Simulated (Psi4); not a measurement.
# WCl4O (SMILES O=[W](Cl)(Cl)(Cl)Cl): MP3/def2-SVP (core potential), part 2 of 2

Psi4 1.11.

### 3 The distorted shape

calc.dat

```
memory 2.2 GB

molecule {
  0 1
  O
  W 1 1.9177
  Cl 2 2.287223 1 103.95067
  Cl 2 2.287233 1 103.94987 3 -179.99979
  Cl 2 2.287237 1 103.94196 4 -89.99999
  Cl 2 2.287241 1 103.94263 5 179.99978
  units angstrom
  symmetry c1
}

set globals {
  puream true
  e_convergence 1e-09
  d_convergence 1e-08
  scf_type pk
  num_frozen_docc 21
  mp_type conv
}

e = energy('mp3/def2-SVP')
```

Run with:

```
$ psi4 -n 1 calc.dat calc.out
```

calc.out:

```text
Psi4 1.11 release

   => Loading Basis Set <=

    Name: DEF2-SVP
    Role: ORBITAL
    Keyword: BASIS

    !!!  WARNING: ECP capability is in beta. Please check occupations closely.  !!!

         ---------------------------------------------------------
                                   SCF
                              RHF Reference
                        1 Threads,   2098 MiB Core
         ---------------------------------------------------------

  ==> Geometry <==

    Molecular point group: c1
    Full point group: C1

    Geometry (in Angstrom), charge = 0, multiplicity = 1:

       Center              X                  Y                   Z               Mass
    ------------   -----------------  -----------------  -----------------  -----------------
         O            0.000000573554    -0.000002668058    -2.054339486996    15.994914619570
         W            0.000000573554    -0.000002668058    -0.136639486996   183.950930920000
         CL           0.000000573554    -2.219760947851     0.414778894106    34.968852682000
         CL          -0.000007562349     2.219773015827     0.414750311108    34.968852682000
         CL           2.219856240864     0.000005855576     0.414444817271    34.968852682000
         CL          -2.219852531552    -0.000002668058     0.414471739374    34.968852682000

  Running in c1 symmetry.

  Rotational constants: A =      0.03835  B =      0.03835  C =      0.02446 [cm^-1]
  Rotational constants: A =   1149.65593  B =   1149.58496  C =    733.23629 [MHz]
  Nuclear repulsion =  601.623359859525863

  Charge       = 0
  Multiplicity = 1
  Electrons    = 90
  Nalpha       = 45
  Nbeta        = 45

  ==> Algorithm <==

  SCF Algorithm Type is PK.
  DIIS enabled.
  MOM disabled.
  Fractional occupation disabled.
  Guess Type is SAD.
  Energy threshold   = 1.00e-09
  Density threshold  = 1.00e-08
  Integral threshold = 1.00e-12

  ==> Primary Basis <==

  Basis Set: DEF2-SVP
    Blend: DEF2-SVP
    Number of shells: 50
    Number of basis functions: 118
    Number of Cartesian functions: 128
    Spherical Harmonics?: true
    Max angular momentum: 3

  Core potential: DEF2-SVP
    Number of shells: 4
    Number of ECP primitives: 10
    Number of ECP core electrons: 60
    Max angular momentum: 3

  ==> Integral Setup <==

  Using in-core PK algorithm.
   Calculation information:
      Number of atoms:                   6
      Number of AO shells:              50
      Number of primitives:            103
      Number of atomic orbitals:       128
      Number of basis functions:       118

      Integral cutoff                 1.00e-12
      Number of threads:                 1

  Performing in-core PK
  Using 49301462 doubles for integral storage.
  We computed 584462 shell quartets total.
  Whereas there are 813450 unique shell quartets.

  ==> DiskJK: Disk-Based J/K Matrices <==

    J tasked:                  Yes
    K tasked:                  Yes
    wK tasked:                  No
    Memory [MiB]:             1573
    Schwarz Cutoff:          1E-12

  Minimum eigenvalue in the overlap matrix is 7.5982522440E-03.
  Reciprocal condition number of the overlap matrix is 1.8748642050E-03.
    Using symmetric orthogonalization.

  ==> Pre-Iterations <==

  SCF Guess: Superposition of Atomic Densities via on-the-fly atomic UHF (no occupation information).

   -------------------------
    Irrep   Nso     Nmo
   -------------------------
     A        118     118
   -------------------------
    Total     118     118
   -------------------------

  ==> Iterations <==

                        Total Energy        Delta E     RMS |[F,P]|

   @RHF iter SAD: -1977.65854385278703   -1.97766e+03   0.00000e+00
   @RHF iter   1: -1978.01399400169407   -3.55450e-01   9.39064e-03 ADIIS/DIIS
   @RHF iter   2: -1973.85647035788634    4.15752e+00   2.72364e-02 ADIIS/DIIS
   @RHF iter   3: -1978.64124891773031   -4.78478e+00   2.52646e-03 ADIIS/DIIS
   @RHF iter   4: -1978.68006939258703   -3.88205e-02   1.37204e-03 ADIIS/DIIS
   @RHF iter   5: -1978.69241629194835   -1.23469e-02   2.35089e-04 ADIIS/DIIS
   @RHF iter   6: -1978.69364626359243   -1.22997e-03   9.15315e-05 DIIS
   @RHF iter   7: -1978.69397242373111   -3.26160e-04   5.12782e-05 DIIS
   @RHF iter   8: -1978.69407190620836   -9.94825e-05   2.30718e-05 DIIS
   @RHF iter   9: -1978.69409974954510   -2.78433e-05   1.60211e-05 DIIS
   @RHF iter  10: -1978.69411558728211   -1.58377e-05   5.65211e-06 DIIS
   @RHF iter  11: -1978.69411836243557   -2.77515e-06   2.63930e-06 DIIS
   @RHF iter  12: -1978.69411853852262   -1.76087e-07   8.71509e-07 DIIS
   @RHF iter  13: -1978.69411858030981   -4.17872e-08   6.12127e-07 DIIS
   @RHF iter  14: -1978.69411860706896   -2.67592e-08   3.37226e-07 DIIS
   @RHF iter  15: -1978.69411861585877   -8.78981e-09   1.58452e-07 DIIS
   @RHF iter  16: -1978.69411861795356   -2.09479e-09   4.83145e-08 DIIS
   @RHF iter  17: -1978.69411861806566   -1.12095e-10   1.98223e-08 DIIS
   @RHF iter  18: -1978.69411861808749   -2.18279e-11   9.18510e-09 DIIS
  Energy and wave function converged.

  ==> Post-Iterations <==

    Orbital Energies [Eh]
    ---------------------

    Doubly Occupied:

       1A   -104.841866     2A   -104.841849     3A   -104.841842
       4A   -104.841831     5A    -20.644120     6A    -10.605923
       7A    -10.605920     8A    -10.605910     9A    -10.605906
      10A     -8.079986    11A     -8.079970    12A     -8.079959
      13A     -8.079956    14A     -8.077641    15A     -8.077638
      16A     -8.077630    17A     -8.077627    18A     -8.077553
      19A     -8.077546    20A     -8.077536    21A     -8.077534
      22A     -3.700179    23A     -2.167438    24A     -2.167437
      25A     -2.163035    26A     -1.248592    27A     -1.153161
      28A     -1.125323    29A     -1.117240    30A     -1.117228
      31A     -0.634391    32A     -0.633205    33A     -0.602715
      34A     -0.593671    35A     -0.593663    36A     -0.584658
      37A     -0.542555    38A     -0.542553    39A     -0.530299
      40A     -0.494610    41A     -0.494605    42A     -0.489482
      43A     -0.478822    44A     -0.478813    45A     -0.459632

    Virtual:

      46A     -0.082331    47A     -0.042647    48A     -0.042635
      49A     -0.002489    50A      0.045631    51A      0.108373
      52A      0.146821    53A      0.150315    54A      0.150320
      55A      0.244551    56A      0.377609    57A      0.399913
      58A      0.399924    59A      0.418403    60A      0.426416
      61A      0.634040    62A      0.634043    63A      0.691668
      64A      0.744242    65A      0.744252    66A      0.777785
      67A      0.851670    68A      0.870642    69A      0.871431
      70A      0.871437    71A      0.883541    72A      0.887556
      73A      0.887602    74A      0.949543    75A      0.975392
      76A      0.975401    77A      0.975404    78A      0.988210
      79A      0.990109    80A      0.990118    81A      0.995788
      82A      0.999944    83A      1.029737    84A      1.034349
      85A      1.049113    86A      1.049129    87A      1.110262
      88A      1.119634    89A      1.145582    90A      1.145596
      91A      1.167862    92A      1.233633    93A      1.265463
      94A      1.265467    95A      1.302860    96A      1.302965
      97A      1.351047    98A      1.351049    99A      1.400275
     100A      1.400281   101A      1.412872   102A      1.421152
     103A      1.494620   104A      1.494621   105A      1.496290
     106A      1.527797   107A      1.586305   108A      1.691197
     109A      1.870613   110A      1.926157   111A      1.926233
     112A      2.970198   113A      3.007669   114A      3.080597
     115A      3.080601   116A      3.418899   117A     68.237794
     118A    575.884643

    Final Occupation by Irrep:
              A
    DOCC [    45 ]
    NA   [    45 ]
    NB   [    45 ]

  @RHF Final Energy: -1978.69411861808749

   => Energetics <=

    Nuclear Repulsion Energy =            601.6233598595258627
    One-Electron Energy =               -3953.6568635614767118
    Two-Electron Energy =                1373.3393850838633625
    Total Energy =                      -1978.6941186180874865

Computation Completed

Properties will be evaluated at   0.000000,   0.000000,   0.000000 [a0]

Properties computed using the SCF density matrix

 Multipole Moments:

 ------------------------------------------------------------------------------------
     Multipole            Electronic (a.u.)      Nuclear  (a.u.)        Total (a.u.)
 ------------------------------------------------------------------------------------

 L = 1.  Multiply by 2.5417464519 to convert [e a0] to [Debye]
 Dipole X            :          0.0000973           -0.0000815            0.0000158
 Dipole Y            :         -0.0004124            0.0003792           -0.0000333
 Dipole Z            :        -17.6322800           18.6060719            0.9737919
 Magnitude           :                                                    0.9737919

 ------------------------------------------------------------------------------------

	total time  =          4 seconds =       0.07 minutes
 MINTS: Wrapper to libmints.

   Calculation information:
      Number of threads:                 1
      Number of atoms:                   6
      Number of AO shells:              50
      Number of SO shells:              50
      Number of primitives:            103
      Number of atomic orbitals:       128
      Number of basis functions:       118

      Number of irreps:                  1
      Integral cutoff                 1.00e-12
      Number of functions per irrep: [ 118 ]

 OEINTS: Overlap, kinetic, potential, dipole, and quadrupole integrals
         stored in file 35.

      Computing two-electron integrals...done
      Computed 15182185 non-zero two-electron integrals.
        Stored in file 33.

  Module OCC Options:
  ----------------------------------------------------------------------------
  ACTIVE                        => (empty)
  BASIS_RELATIVISTIC            => (empty)
  BENCH                         => (empty)
  CACHELEVEL                    => (empty)
  CCL_ENERGY                    => (empty)
  CC_MAXITER                    => (empty)
  CC_TYPE                       => (empty)
  CEPA_OS_SCALE                 => (empty)
  CEPA_SOS_SCALE                => (empty)
  CEPA_SS_SCALE                 => (empty)
  CEPA_TYPE                     => (empty)
  CI_TYPE                       => (empty)
  CUBEPROP_BASIS_FUNCTIONS      => (empty)
  CUBEPROP_FILEPATH             => (empty)
  CUBEPROP_ISOCONTOUR_THRESHOLD => (empty)
  CUBEPROP_ORBITALS             => (empty)
  CUBEPROP_TASKS                => (empty)
  CUBIC_BASIS_TOLERANCE         => (empty)
  CUBIC_BLOCK_MAX_POINTS        => (empty)
  CUBIC_GRID_OVERAGE            => (empty)
  CUBIC_GRID_SPACING            => (empty)
  CUTOFF                        => (empty)
  DDX                           => (empty)
  DEBUG                         => (empty)
  DERTYPE                       => (empty)
  DF_BASIS_CC                   => (empty)
  DIE_IF_NOT_CONVERGED          => (empty)
  DIIS_MAX_VECS                 => (empty)
  DIIS_MIN_VECS                 => (empty)
  DKH_ORDER                     => (empty)
  DOCC                          => (empty)
  DO_DIIS                       => (empty)
  DO_LEVEL_SHIFT                => (empty)
  DO_SCS                        => (empty)
  DO_SOS                        => (empty)
  E3_SCALE                      => (empty)
  EA_POLES                      => (empty)
  EKT_EA                        => (empty)
  EKT_IP                        => (empty)
  EP_EA_POLES                   => (empty)
  EP_IP_POLES                   => (empty)
  EP_MAXITER                    => (empty)
  EXTERNAL_POTENTIAL_SYMMETRY   => (empty)
  E_CONVERGENCE                 => 1e-09           !
  FREEZE_CORE                   => (empty)
  FREEZE_CORE_POLICY            => (empty)
  FROZEN_DOCC                   => (empty)
  FROZEN_UOCC                   => (empty)
  INTEGRAL_PACKAGE              => (empty)
  IP_POLES                      => (empty)
  LEVEL_SHIFT                   => (empty)
  LITERAL_CFOUR                 => (empty)
  LS_THC_BASIS_TOLERANCE        => (empty)
  LS_THC_DF                     => (empty)
  LS_THC_PRUNING_SCHEME         => (empty)
  LS_THC_RADIAL_POINTS          => (empty)
  LS_THC_SPHERICAL_POINTS       => (empty)
  LS_THC_S_EPSILON              => (empty)
  LS_THC_WEIGHTS_TOLERANCE      => (empty)
  MAT_NUM_COLUMN_PRINT          => (empty)
  MAX_MOGRAD_CONVERGENCE        => (empty)
  MAX_RADIAL_MOMENT             => (empty)
  MBIS_D_CONVERGENCE            => (empty)
  MBIS_MAXITER                  => (empty)
  MBIS_PRUNING_SCHEME           => (empty)
  MBIS_RADIAL_POINTS            => (empty)
  MBIS_SPHERICAL_POINTS         => (empty)
  MOGRAD_DAMPING                => (empty)
  MOLDEN_WITH_VIRTUAL           => (empty)
  MO_MAXITER                    => (empty)
  MO_READ                       => (empty)
  MO_STEP_MAX                   => (empty)
  MO_WRITE                      => (empty)
  MP2_OS_SCALE                  => (empty)
  MP2_SOS_SCALE                 => (empty)
  MP2_SOS_SCALE2                => (empty)
  MP2_SS_SCALE                  => (empty)
  MP2_TYPE                      => (empty)
  MP_TYPE                       => CONV            !
  NAT_ORBS                      => (empty)
  NUM_FROZEN_DOCC               => 21              !
  NUM_FROZEN_UOCC               => (empty)
  NUM_GPUS                      => (empty)
  OCC_ORBS_PRINT                => (empty)
  OEPROP                        => (empty)
  OPT_METHOD                    => (empty)
  ORBITAL_OPTIMIZER_PACKAGE     => (empty)
  ORB_OPT                       => FALSE           !
  ORB_RESP_SOLVER               => (empty)
  ORTH_TYPE                     => (empty)
  OS_SCALE                      => (empty)
  PARENT_SYMMETRY               => (empty)
  PCG_BETA_TYPE                 => (empty)
  PCG_CONVERGENCE               => (empty)
  PCG_MAXITER                   => (empty)
  PCM                           => (empty)
  PE                            => (empty)
  PRINT                         => (empty)
  PRINT_NOONS                   => (empty)
  PROPERTIES                    => (empty)
  PROPERTIES_ORIGIN             => (empty)
  PUREAM                        => TRUE            !
  QC_MODULE                     => (empty)
  RAS1                          => (empty)
  RAS2                          => (empty)
  RAS3                          => (empty)
  RAS4                          => (empty)
  RELATIVISTIC                  => (empty)
  RELAXED                       => (empty)
  REMP_A                        => (empty)
  RESTRICTED_DOCC               => (empty)
  RESTRICTED_UOCC               => (empty)
  RMS_MOGRAD_CONVERGENCE        => (empty)
  R_CONVERGENCE                 => (empty)
  SCF_TYPE                      => PK              !
  SCREENING                     => (empty)
  SCS_TYPE                      => (empty)
  SOCC                          => (empty)
  SOS_TYPE                      => (empty)
  SPIN_SCALE_TYPE               => NONE            !
  SS_SCALE                      => (empty)
  SYMMETRIZE                    => (empty)
  TPDM_ABCD_TYPE                => (empty)
  WFN                           => (empty)
  WFN_TYPE                      => OMP3            !
  WRITER_FILE_LABEL             => (empty)
  ZORA_BASIS_TOLERANCE          => (empty)
  ZORA_NR_DEBUG                 => (empty)
  ZORA_PRUNING_SCHEME           => (empty)
  ZORA_RADIAL_POINTS            => (empty)
  ZORA_SPHERICAL_POINTS         => (empty)

 ==============================================================================
 ==============================================================================
 ==============================================================================

                             MP3

 ==============================================================================
 ==============================================================================
 ==============================================================================

	MO spaces per irreps...

	IRREP   FC    OCC   VIR  FV
	==============================
	   A    21    24    73    0
	==============================

	Computing MP2 energy using SCF MOs (Canonical MP2)...
	==============================================================================
	Nuclear Repulsion Energy (a.u.)    :   601.62335985952586
	SCF Energy (a.u.)                  : -1978.69411861808749
	REF Energy (a.u.)                  : -1978.69411861808749
	Alpha-Alpha Contribution (a.u.)    :    -0.18021254481992
	Alpha-Beta Contribution (a.u.)     :    -0.81589180599413
	Beta-Beta Contribution (a.u.)      :    -0.18021254481992
	Scaled_SS Correlation Energy (a.u.):    -0.12014169654661
	Scaled_OS Correlation Energy (a.u.):    -0.97907016719295
	SCS-MP2 Total Energy (a.u.)        : -1979.79333048182684
	SOS-MP2 Total Energy (a.u.)        : -1979.75477796587984
	SCSN-MP2 Total Energy (a.u.)       : -1979.32846677585349
	SCS-MP2-VDW Total Energy (a.u.)    : -1979.91867267457974
	SOS-PI-MP2 Total Energy (a.u.)     : -1979.83636714647923
	MP2 Correlation Energy (a.u.)      :    -1.17631689563397
	MP2 Total Energy (a.u.)            : -1979.87043551372153
	==============================================================================

	Computing MP3 energy using SCF MOs (Canonical MP3)...
	==============================================================================
	Nuclear Repulsion Energy (a.u.)    :   601.62335985952586
	SCF Energy (a.u.)                  : -1978.69411861808749
	REF Energy (a.u.)                  : -1978.69411861808749
	Alpha-Alpha Contribution (a.u.)    :    -0.14065215951378
	Alpha-Beta Contribution (a.u.)     :    -0.77622267243952
	Beta-Beta Contribution (a.u.)      :    -0.14065215951378
	MP2.5 Correlation Energy (a.u.)    :    -1.11692194355055
	MP2.5 Total Energy (a.u.)          : -1979.81104056163804
	SCS-MP3 Total Energy (a.u.)        : -1979.76363300578510
	3rd Order Energy (a.u.)            :     0.11878990416699
	MP3 Correlation Energy (a.u.)      :    -1.05752699146709
	MP3 Total Energy (a.u.)            : -1979.75164560955454
	==============================================================================

	total time  =         13 seconds =       0.22 minutes

    Psi4 run time: 0:00:20.32
```

Run time: 22 s. Hardware: 1 thread of AMD EPYC 7R43 (Zen 3), shared host; peak memory 1.2 GiB.

### 4 Summary of results

What follows sums up all 2 parts.

At MP3/def2-SVP (core potential), 21 core orbitals frozen:

| quantity | value |
| --- | --- |
| first shape: total energy | -1979.82578 Eh |
| first shape: HOMO energy (Hartree–Fock orbitals) | -12.22 eV |
| first shape: LUMO energy (Hartree–Fock orbitals) | -1.92 eV |
| first shape: HOMO–LUMO gap (Hartree–Fock orbitals) | 10.30 eV |
| first shape: correlation energy (21 core orbitals frozen) | -1059.4 mEh |
| distorted shape: total energy | -1979.75165 Eh |
| distorted shape: HOMO energy (Hartree–Fock orbitals) | -12.51 eV |
| distorted shape: LUMO energy (Hartree–Fock orbitals) | -2.24 eV |
| distorted shape: HOMO–LUMO gap (Hartree–Fock orbitals) | 10.27 eV |
| distorted shape: correlation energy (21 core orbitals frozen) | -1057.5 mEh |
| energy change with the O1–W2 bond stretched from 1.668 to 1.918 Å | 2.017 eV |

**Reading.** With the O1–W2 bond stretched from 1.668 to 1.918 Å the energy rises by 2.02 eV (47 kcal/mol). The first shape isn't relaxed at this level, so the change isn't measured from a minimum.
